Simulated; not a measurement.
# TlF: the cost of one run

Method: DFT LDA, scalar-relativistic, plane waves, PAW.

## Step 1: The starting structure

It takes space group P4/nmm (No. 129, tetragonal). Conventional cell: a = 3.783 Å, b = 3.783 Å, c = 6.123 Å, α = 90.00°, β = 90.00°, γ = 90.00°. Tl (site symmetry 4mm) is surrounded by 5 F at 2.43 to 2.76 Å. F (site symmetry 4mm) is surrounded by 5 Tl at 2.43 to 2.76 Å.

Structure file:

```
Tl F
1.0
     3.78283    0.00000    0.00000
     0.00000    3.78283    0.00000
     0.00000    0.00000    6.12312
Tl F
2 2
Direct
  0.50000 0.00000 0.25390
  0.00000 0.50000 0.74610
  0.50000 0.00000 0.85740
  0.00000 0.50000 0.14260
```

The structure comes from the Crystallography Open Database.

(A quick probe on a coarse mesh, which set the mesh and smearing, is not shown.)

## Step 3: Relaxing cell and atoms

input.yaml

```yaml
crystal:
  lattice:
    - [3.78283, 0.0, 0.0]
    - [0.0, 3.78283, 0.0]
    - [0.0, 0.0, 6.12312]
  atoms:
    - { symbol: Tl, position: [0.5, 0.0, 0.2539] }
    - { symbol: Tl, position: [0.0, 0.5, 0.7461] }
    - { symbol: F, position: [0.5, 0.0, 0.8574] }
    - { symbol: F, position: [0.0, 0.5, 0.1426] }
basis:
  ecutwfc: 420
kpoints:
  mp_grid: { grid: [6, 6, 4] }
hamiltonian:
  xc: lda
scf:
  occupations: { method: gaussian, width: 0.02 }
output:
  forces: true
  stress: true
  eigenvalues: true
relax:
  adjacent_minimum: "off"
  f_tol: 0.005
  max_steps: 80
  cell: { stress_tol: 0.05 }
```

Command:

```bash
$ dft run input.yaml --threads 1 --pin off --max-ram 2560MiB --backend cpu --events-out ev --progress --plain --runs-dir out
```

**Question.** How long does this run take on 1 thread of Arm Neoverse V1, shared host, and how much memory does it need?

About 43 s, with a peak of 0.35 GiB.
